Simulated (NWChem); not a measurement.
Species: triethylamine (C$_{6}$H$_{15}$N); SMILES C(N(CC)CC)C

```xyz
22

C      0.6398     0.3325     2.4743
C      0.8039    -0.4803     1.2013
N      0.3709     0.2047     0.0000
C     -1.0151     0.6365     0.0000
C     -2.0794    -0.4609     0.0000
C      0.8039    -0.4803    -1.2013
C      0.6398     0.3325    -2.4743
H      1.0936     1.3285     2.3556
H      1.1363    -0.1764     3.3141
H     -0.4148     0.4696     2.7580
H      0.3082    -1.4710     1.3320
H      1.8752    -0.7078     1.0689
H     -1.1681     1.2906    -0.8731
H     -1.1681     1.2906     0.8731
H     -2.0059    -1.1075    -0.8885
H     -2.0059    -1.1075     0.8885
H     -3.0865    -0.0159     0.0000
H      0.3082    -1.4710    -1.3320
H      1.8752    -0.7078    -1.0689
H     -0.4148     0.4696    -2.7580
H      1.1363    -0.1764    -3.3141
H      1.0936     1.3285    -2.3556
```
Atoms are numbered in this order, from 1.

Computed with NWChem. Structure relaxed at the PBE0/def2-SVP level. Not confirmed as a minimum by frequencies. GIAO values for the isolated, static molecule; σ is the absolute isotropic shielding, δ = σ(reference) − σ with the isolated reference molecule computed at the same levels (13C: tetramethylsilane, 1H: tetramethylsilane, 15N: ammonia).

Q: Predict the results for BHandHLYP/pcSseg-1. Quantities: δ C1 (ppm); δ C2 (ppm); δ N3 (ppm); δ C4 (ppm); δ C5 (ppm); δ H8 (rotor mean) (ppm); δ H13 (ppm).

A: δ C1 (ppm): 15.6
δ C2 (ppm): 47.4
δ N3 (ppm): 52.0
δ C4 (ppm): 36.4
δ C5 (ppm): 2.8
δ H8 (rotor mean) (ppm): 1.13
δ H13 (ppm): 2.59
